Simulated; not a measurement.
# LaSiO: one candidate of a structure search

The task: take a trial cell of LaSiO to zero force and stress.

Method: DFT PBE, scalar-relativistic, plane waves, PAW.

## 1. The starting structure

The structure is hexagonal, space group P-6m2 (No. 187). Conventional cell: a = 3.905 Å, b = 3.905 Å, c = 3.824 Å, α = 90.00°, β = 90.00°, γ = 120.00°. La (site symmetry -6m2) is surrounded by 6 O at 2.96 Å and 6 Si at 2.96 Å. Si (site symmetry -6m2) is surrounded by 3 O at 2.25 Å and 6 La at 2.96 Å. Around O (site symmetry -6m2) lie 3 Si at 2.25 Å and 6 La at 2.96 Å.

As a file:

```
La Si O
1.0
     3.90523    0.00000    0.00000
    -1.95261    3.38203    0.00000
     0.00000    0.00000    3.82394
La Si O
1 1 1
Direct
  0.00000 0.00000 0.50000
  0.66667 0.33333 0.00000
  0.33333 0.66667 0.00000
```

A structure generator made this guess: species swapped into a database cell of TbNiAs (P-6m2, No. 187), with La on the Tb sites, O on the Ni sites and Si on the As sites. The dimensions are guesses.

## 2. The guess as it stands, on a coarse mesh

input.yaml reads:

```yaml
crystal:
  lattice:
    - [3.90522864, 0.0, 0.0]
    - [-1.95261432, 3.38202721, 0.0]
    - [0.0, 0.0, 3.82393991]
  atoms:
    - { symbol: La, position: [0.0, 0.0, 0.5] }
    - { symbol: Si, position: [0.66666667, 0.33333333, 0.0] }
    - { symbol: O, position: [0.33333333, 0.66666667, 0.0] }
basis:
  ecutwfc: 420
kpoints:
  mp_grid: { grid: [6, 6, 4] }
hamiltonian:
  xc: pbe
scf:
  occupations: { method: gaussian, width: 0.1 }
  lower_state_search: "off"
output:
  forces: true
  stress: true
  eigenvalues: true
```

On the command line:

```bash
dft run input.yaml --threads 1 --pin off --max-ram 2560MiB --backend cpu --events-out ev --progress --plain --runs-dir out
```

Standard output, shortened:

```text
[...]
SCF converged after 6 iterations
Free energy (F): -7453.353928 eV
[...]
E sigma→0 (E₀):  -7453.350717 eV
Entropy (-TS):   -0.006423 eV (-2.141 meV/atom)
Fermi energy:    12.749459 eV
[...]
--- Forces (eV/Å), atoms counted from 1 ---
  atom   1  La    -0.00000000    -0.00000000     0.00000000
  atom   2  Si     0.00000000     0.00000000     0.00000000
  atom   3  O      0.00000000    -0.00000000     0.00000000
[...]
--- Stress (GPa, compression-positive) ---
        4.860554       0.000000       0.000000
       -0.000000       4.860554       0.000000
        0.000000       0.000000      12.722984
  P = ⅓ Tr σ = 7.4814 GPa (74.814 kbar)
--- Band table (eV; the first three rows and the last of 21) ---
  k-point 0: bands = ["-19.7940", "-6.6177", "-3.4600", "-3.2640", "-3.2640", "5.8884", "7.1137", "7.1137", "8.4577", "11.3279", "13.0435", "13.0435", "14.3963", "14.7897", "14.9049"]
[...]
```

Wall time 4.7 s (1 thread of Intel Xeon at 2.50GHz (Skylake/Cascade Lake), shared host); peak memory 0.34 GiB.

The probe gives pressure 7.5 GPa, largest force 0.00 eV/Å, gap on this mesh none (metal). A cheap, loose relaxation comes first.

[end of part 1 of 3]
